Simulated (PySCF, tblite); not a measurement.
# C₅H₇Ge₂NO: geometry, infrared bands and NMR shifts

Aim: predict the infrared bands and NMR shifts of C₅H₇Ge₂NO (`C#CC#[C][GeH2][N]([GeH3])C=O`).

Computed with tblite 0.8.0 and PySCF 2.14.0, with density-fitted response routines of our own, on a single molecule in the gas phase. Atoms count from 0, in the outputs and in this text.

### Step 1. The starting structure

16 atoms, charge 0, multiplicity 1; geometry from: force field or distance geometry start.

Bonds of the start (Å): C0–C1 1.22, C1–C2 1.41, C2–C3 1.22, C3–Ge4 1.90, Ge4–N5 1.83, N5–Ge6 1.87, N5–C7 1.42, C7–O8 1.28, C0–H9 1.06, Ge4–H10 1.57, Ge4–H11 1.56, Ge6–H12 1.55, Ge6–H13 1.57, Ge6–H14 1.54, C7–H15 1.09.

### Step 2. Geometry optimisation with GFN2-xTB

The job: settings as JSON, then the geometry in Å.

```
{"job": {"kind": "relax", "xc": "GFN2-xTB", "basis": "xTB"}, "charge": 0, "multiplicity": 1}
C      4.909700     0.104800    -0.335200
C      3.706300     0.132100    -0.553000
C      2.322600     0.156300    -0.808700
C      1.126600     0.186800    -1.068400
Ge    -0.730700     0.175800    -1.447700
N     -1.674900     0.224900     0.121300
Ge    -0.878600     0.271600     1.809100
C     -3.096900     0.235400     0.069000
O     -3.588600     0.197300    -1.110700
H      5.948900     0.071900    -0.152000
H     -1.087900    -1.104700    -2.278600
H     -1.147500     1.445200    -2.260700
H      0.058800     1.495400     1.984800
H     -2.007000     0.450800     2.882100
H     -0.145800    -1.026000     2.179100
H     -3.722600     0.259000     0.958300
```

The run is started by

```sh
$ OMP_NUM_THREADS=1 python probes_run.py task.json out
```

One launch serves the whole session: the jobs run in the order shown.

What it wrote:

```text
step      E/eV     max force
  0    -679.33845    5.402
  1    -679.67655    4.380
  2    -679.83222    2.088
  3    -679.86783    2.199
  4    -679.92714    0.738
  5    -679.95169    0.489
  6    -679.98684    0.734
  7    -680.01201    1.306
  8    -680.03569    0.540
  9    -680.05009    0.322
 10    -680.06242    0.248
 11    -680.06814    0.285
 12    -680.07466    0.259
 13    -680.07978    0.172
 14    -680.08410    0.156
 15    -680.08664    0.134
 16    -680.08857    0.138
 17    -680.09039    0.109
 18    -680.09219    0.112
 19    -680.09375    0.130
 20    -680.09492    0.101
 21    -680.09574    0.086
 22    -680.09635    0.070
 23    -680.09682    0.058
 24    -680.09719    0.060
 25    -680.09748    0.051
 26    -680.09769    0.046
 27    -680.09785    0.041
 28    -680.09800    0.039
 29    -680.09812    0.036
 30    -680.09821    0.020
 31    -680.09826    0.018
 32    -680.09831    0.016
 33    -680.09836    0.023
 34    -680.09844    0.026
 35    -680.09856    0.033
 36    -680.09870    0.035
 37    -680.09885    0.028
 38    -680.09895    0.026
 39    -680.09903    0.022
 40    -680.09913    0.029
 41    -680.09930    0.044
 42    -680.09960    0.062
 43    -680.10002    0.082
 44    -680.10047    0.070
 45    -680.10080    0.048
 46    -680.10104    0.044
 47    -680.10134    0.049
 48    -680.10172    0.067
 49    -680.10209    0.064
 50    -680.10242    0.048
 51    -680.10274    0.066
 52    -680.10304    0.059
 53    -680.10324    0.034
 54    -680.10335    0.024
 55    -680.10343    0.034
 56    -680.10355    0.047
 57    -680.10373    0.052
 58    -680.10392    0.040
 59    -680.10402    0.023
 60    -680.10408    0.021
 61    -680.10413    0.021
 62    -680.10421    0.028
 63    -680.10429    0.026
 64    -680.10434    0.013
 65    -680.10436    0.012
 66    -680.10438    0.011
 67    -680.10441    0.016
 68    -680.10444    0.015
 69    -680.10447    0.010
```

Hardware: 1 thread of Arm Neoverse V2, shared host.

Along the way: (not every step is listed)

```csv
step,energy from step 0 (eV),largest force (eV/Å)
0,0.0000,5.4021
1,-0.3381,4.3798
2,-0.4938,2.0878
3,-0.5294,2.1994
4,-0.5887,0.7376
5,-0.6132,0.4888
6,-0.6484,0.7342
7,-0.6736,1.3060
8,-0.6972,0.5397
13,-0.7413,0.1721
18,-0.7537,0.1124
23,-0.7584,0.0577
28,-0.7595,0.0390
33,-0.7599,0.0234
38,-0.7605,0.0256
43,-0.7616,0.0818
48,-0.7633,0.0671
53,-0.7648,0.0338
58,-0.7655,0.0400
63,-0.7658,0.0258
64,-0.7659,0.0126
65,-0.7659,0.0117
66,-0.7659,0.0107
67,-0.7660,0.0157
68,-0.7660,0.0153
69,-0.7660,0.0103
```

Close pairs (by a distance rule), those that changed most:

```csv
bond,before (Å),after (Å),change (Å)
N5–C7,1.423,1.331,-0.092
Ge4–H10,1.568,1.494,-0.074
Ge4–H11,1.564,1.493,-0.071
Ge6–H13,1.567,1.497,-0.071
C7–O8,1.279,1.216,-0.062
Ge4–N5,1.832,1.892,+0.061
Ge6–H12,1.552,1.495,-0.057
C1–C2,1.407,1.359,-0.049
```

The end geometry stands in the next job.

### Step 3. Infrared spectrum with GFN2-xTB

The job: settings as JSON, then the geometry in Å.

```
{"job": {"kind": "ir", "xc": "GFN2-xTB", "basis": "xTB"}, "charge": 0, "multiplicity": 1}
C      4.689650     0.127928    -0.211045
C      3.517388     0.125902    -0.490644
C      2.194910     0.126747    -0.802618
C      1.015108     0.129362    -1.092658
Ge    -0.836591     0.153614    -1.525053
N     -1.602425     0.246245     0.202963
Ge    -0.759005     0.271440     1.829012
C     -2.919002     0.279873     0.011473
O     -3.384157     0.251476    -1.112219
H      5.710566     0.129257     0.028577
H     -1.232636    -1.137059    -2.164056
H     -1.164743     1.403656    -2.272967
H      0.093711     1.497489     1.891721
H     -1.854448     0.299548     2.848699
H      0.074229    -0.964456     1.934207
H     -3.550154     0.335406     0.913197
```

What it wrote:

```text
mode    cm-1     km/mol
  1      31.9      0.16
  2      40.3      0.33
  3     105.0      2.91
  4     114.4      0.80
  5     122.9      0.98
  6     152.3     10.14
  7     153.3      1.28
  8     178.0     25.66
  9     234.2      1.66
 10     270.3     16.26
 11     303.2     13.33
 12     324.4     13.96
 13     371.3     57.45
 14     399.9      0.71
 15     400.2      0.49
 16     478.1     47.45
 17     485.4     98.58
 18     565.4    146.76
 19     587.3     61.60
 20     642.9      8.37
 21     644.1     52.46
 22     654.4      7.38
 23     659.2    302.31
 24     755.2    204.41
 25     769.6    196.48
 26     802.2    127.84
 27     828.5    134.04
 28     886.2    129.89
 29     934.8      5.95
 30    1023.8     21.82
 31    1280.6    137.75
 32    1363.2    158.80
 33    1684.3    616.43
 34    1976.5     75.09
 35    2008.0    206.45
 36    2056.8     22.73
 37    2064.7    633.34
 38    2067.0    554.52
 39    2182.8     15.53
 40    2267.7     42.21
 41    2803.2    185.31
 42    3400.6     13.23
```

Which atoms move in the most intense modes:

```csv
cm⁻¹,km/mol,atoms
659,302.3,"H11 51 %, H10 38 %"
755,204.4,"H13 43 %, H14 26 %, H12 25 %"
770,196.5,"H11 49 %, H10 48 %"
1684,616.4,"C7 63 %, O8 34 %"
2008,206.4,"H10 52 %, H11 46 %"
2065,633.3,"H12 50 %, H13 25 %, H11 12 %, H10 11 %"
2067,554.5,"H14 57 %, H13 30 %"
2803,185.3,H15 94 %
```

### Step 4. Nuclear shieldings: PBE0/pcSseg-1

Settings changed since step 3:

```diff
@@ -1,2 +1,2 @@
-{"job": {"kind": "ir", "xc": "GFN2-xTB", "basis": "xTB"}, "charge": 0, "multiplicity": 1}
+{"job": {"kind": "nmr", "xc": "PBE0", "basis": "pcSseg-1"}, "charge": 0, "multiplicity": 1}
 C      4.689650     0.127928    -0.211045
```

Level: GIAO PBE0/pcSseg-1 NMR shielding, non-relativistic, gas phase.

What it wrote:

```text
coarse grid: 68336 points
cycle   1  E = -4477.0182750299  dE =  1.510e-01  |g| = 1.464e+00  |ddm| = 4.443e+00
cycle   2  E = -4476.4792737295  dE =  5.390e-01  |g| = 2.144e+00  |ddm| = 3.133e+00
cycle   3  E = -4477.1634294400  dE = -6.842e-01  |g| = 6.439e-01  |ddm| = 2.748e+00
cycle   4  E = -4477.2371428684  dE = -7.371e-02  |g| = 1.379e-01  |ddm| = 5.350e-01
cycle   5  E = -4477.2386645330  dE = -1.522e-03  |g| = 8.877e-02  |ddm| = 1.504e-01
cycle   6  E = -4477.2403433924  dE = -1.679e-03  |g| = 2.376e-02  |ddm| = 8.258e-02
cycle   7  E = -4477.2404575298  dE = -1.141e-04  |g| = 1.170e-02  |ddm| = 2.527e-02
cycle   8  E = -4477.2404914259  dE = -3.390e-05  |g| = 1.677e-03  |ddm| = 9.944e-03
cycle   9  E = -4477.2404919746  dE = -5.487e-07  |g| = 4.531e-04  |ddm| = 1.672e-03
final grid: 141920 points
cycle  10  E = -4477.2404952512  dE =  2.706e-08  |g| = 7.979e-04  |ddm| = 3.507e-03
cycle  11  E = -4477.2404947609  dE =  4.904e-07  |g| = 1.688e-03  |ddm| = 2.143e-03
cycle  12  E = -4477.2404953927  dE = -6.318e-07  |g| = 1.381e-04  |ddm| = 1.449e-03
cycle  13  E = -4477.2404953970  dE = -4.275e-09  |g| = 3.047e-05  |ddm| = 1.346e-04
cycle  14  E = -4477.2404953972  dE = -2.101e-10  |g| = 1.364e-05  |ddm| = 3.310e-05
converged SCF energy = -4477.2404953972

GIAO shielding tensors (ppm)
atom      isotropic    diamagn.    paramagn.     s11        s22        s33       span
  0 C      112.751     263.712    -150.961     33.796     36.562    267.894    234.098
  1 C      113.117     245.285    -132.168     24.270     24.408    290.673    266.403
  2 C       84.540     247.371    -162.831     -6.404      0.129    259.895    266.299
  3 C      103.357     271.849    -168.492      4.375      9.657    296.038    291.663
  4 Ge    1497.730    2755.562   -1257.832   1396.092   1524.924   1572.173    176.081
  5 N      146.145     339.615    -193.470     38.474    157.888    242.073    203.599
  6 Ge    1493.353    2757.464   -1264.112   1396.231   1463.296   1620.531    224.300
  7 C       13.654     243.606    -229.951    -68.083     21.220     87.827    155.910
  8 O     -108.844     404.573    -513.417   -327.937   -232.229    233.634    561.571
  9 H       30.328      34.354      -4.026     24.797     24.945     41.240     16.443
 10 H       26.504      28.808      -2.304     19.416     21.659     38.438     19.022
 11 H       26.478      28.611      -2.132     19.354     21.696     38.385     19.031
 12 H       27.050      30.057      -3.007     20.315     22.954     37.882     17.567
 13 H       27.055      29.623      -2.569     20.422     22.307     38.435     18.013
 14 H       27.035      30.319      -3.284     20.247     23.115     37.742     17.495
 15 H       23.502      26.486      -2.984     18.773     23.637     28.095      9.322
```

Wall time 73 s (1 thread of Arm Neoverse V2, shared host); peak memory 1.1 GiB.

The references, computed at this level on geometries of the same kind, shield at (ppm): 1H TMS 31.72, 13C TMS 186.9, 15N NH3 267.7, 17O H2O 336.1, 73Ge GeMe4 1331. Their shielding less the atom's gives the shift. The references are single molecules in the gas phase, so shifts against H2O, NH3, PH3, H3PO4 or CFCl3 are not on the usual liquid scales and can be off by tens of ppm. Atoms listed in one row are averaged.

```csv
atoms,environment,σ (ppm),δ (ppm)
C7,amide carbonyl carbon,13.7,173.3
C2,alkyne carbon,84.5,102.4
C3,alkyne carbon,103.4,83.6
C0,terminal alkyne carbon,112.8,74.2
C1,alkyne carbon,113.1,73.8
H15,hydrogen on an amide carbonyl carbon,23.50,8.22
"H10, H11","hydrogen on a germanium bonded to C, N",26.49,5.23
"H12, H13, H14",hydrogen on a germanium bonded to N,27.05,4.67
H9,hydrogen on a terminal alkyne carbon,30.33,1.39
Ge6,"germanium bonded to N, 3 H",1493,-162
Ge4,"germanium bonded to C, N, 2 H",1498,-167
N5,amide-type nitrogen,146.1,121.6
O8,amide-type carbonyl oxygen,-108.8,444.9
```

The run also stored atomic charges by several schemes (e):

```csv
atoms,Mulliken,IAO,Hirshfeld,ESP fit
C0,-0.40,-0.18,-0.06,-0.34
C1,0.24,-0.03,-0.03,-0.01
C2,0.16,-0.02,-0.03,0.18
C3,-0.44,-0.30,-0.14,-0.42
Ge4,0.76,0.80,0.40,0.59
N5,-1.04,-0.64,-0.23,-0.39
Ge6,0.50,0.62,0.36,0.31
C7,0.48,0.30,0.12,0.45
O8,-0.46,-0.49,-0.26,-0.53
```

Mayer bond orders: C0–C1 2.21, C1–C2 0.89, C2–C3 2.34, C3–Ge4 0.81, Ge4–N5 0.66, N5–Ge6 0.69, N5–C7 1.21, C7–O8 1.77.

Orbitals, density, ELF and potential are computed afterwards from the orbital file.

Frontier orbitals at PBE0/pcSseg-1, with the share of their density that lies nearest to each atom:

```csv
orbital,energy (eV),lies on
HOMO,-7.67,"C0, C3 about 21 % each; O8 21 %; C2 13 %"
LUMO,-1.36,"C0, C3 about 23 % each; C2 18 %; C1 12 %"
```

ELF in a plane through or near 12 of the atoms.

Values, 10 rows by 14 columns:
```
0.00 0.00 0.00 0.00 0.00 0.00 0.00 0.00 0.00 0.00 0.00 0.00 0.00 0.00
0.00 0.00 0.00 0.00 0.00 0.00 0.00 0.00 0.36 0.12 0.00 0.00 0.00 0.00
0.00 0.00 0.00 0.00 0.00 0.00 0.02 0.16 0.98 1.00 0.00 0.00 0.00 0.00
0.00 0.00 0.02 0.15 0.07 0.00 0.11 0.41 0.21 0.24 0.08 0.00 0.00 0.00
0.00 0.16 0.99 0.66 0.65 0.18 0.03 0.20 0.85 0.51 1.00 0.01 0.00 0.00
0.00 0.08 0.95 0.23 0.53 0.39 0.70 0.18 0.33 0.81 0.26 0.00 0.00 0.00
0.00 0.00 0.11 0.54 0.42 0.82 0.27 0.59 0.14 0.84 0.90 0.03 0.00 0.00
0.00 0.00 0.00 0.01 0.01 0.27 0.26 0.25 0.32 0.33 0.24 0.00 0.00 0.00
0.00 0.00 0.00 0.00 0.00 0.00 0.00 0.05 0.04 0.00 0.00 0.00 0.00 0.00
0.00 0.00 0.00 0.00 0.00 0.00 0.00 0.00 0.00 0.00 0.00 0.00 0.00 0.00
```
The map spans 16.6 Å across and 10.7 Å up, centred on the molecule. Atoms in the plane (x, y in Å): C0 (-4.7, 0.1), C1 (-3.5, -0.3), C2 (-2.2, -0.7), C3 (-1.1, -1.0), Ge4 (0.7, -1.6), N5 (1.6, 0.1), Ge6 (0.9, 1.8), C7 (2.9, -0.2), O8 (3.3, -1.3), H9 (-5.7, 0.4), H13 (2.0, 2.7), H15 (3.6, 0.7).

On the surface of density 0.002 e/bohr³ the electrostatic potential runs from -1.75 V near O8 to 1.71 V near H9.

### Step 5. Summary of results

| quantity | value |
| --- | --- |
| strongest single infrared mode (GFN2-xTB) | 2065 cm⁻¹, 633 km/mol |
| zero-point energy (GFN2-xTB) | 55.9 kcal/mol |
| 13C shifts against TMS (PBE0/pcSseg-1) | 173.3, 102.4, 83.6, 74.2, 73.8 ppm |
| 1H shifts against TMS (PBE0/pcSseg-1, means over atoms taken as alike) | 8.22, 5.23, 4.67, 1.39 ppm |
| 73Ge shifts against GeMe4 (PBE0/pcSseg-1) | -162, -167 ppm |
| 15N shifts against NH3 (PBE0/pcSseg-1) | 121.6 ppm |
| 17O shifts against H2O (PBE0/pcSseg-1) | 444.9 ppm |
| surface potential, least and greatest | -1.75 V and 1.71 V |

In words: The optimisation took 69 steps and gained 0.766 eV; among the close pairs (by a distance rule), N5–C7 changed most, from 1.423 to 1.331 Å. No mode is imaginary among the 42: a minimum at this level. Unscaled tight-binding wavenumbers are off by several per cent, some by more. Its intensities can rank the bands wrongly. At PBE0/pcSseg-1: The widest tensor belongs to O8: span 562 ppm, with a paramagnetic part of -513 ppm. By nearest atom (PBE0/pcSseg-1), the HOMO sits on C0, C3 about 21 % each; O8 21 % and the LUMO on C0, C3 about 23 % each; C2 18 %. Spin-orbit coupling is left out, which matters for shieldings and couplings at and beside the heavy atoms.
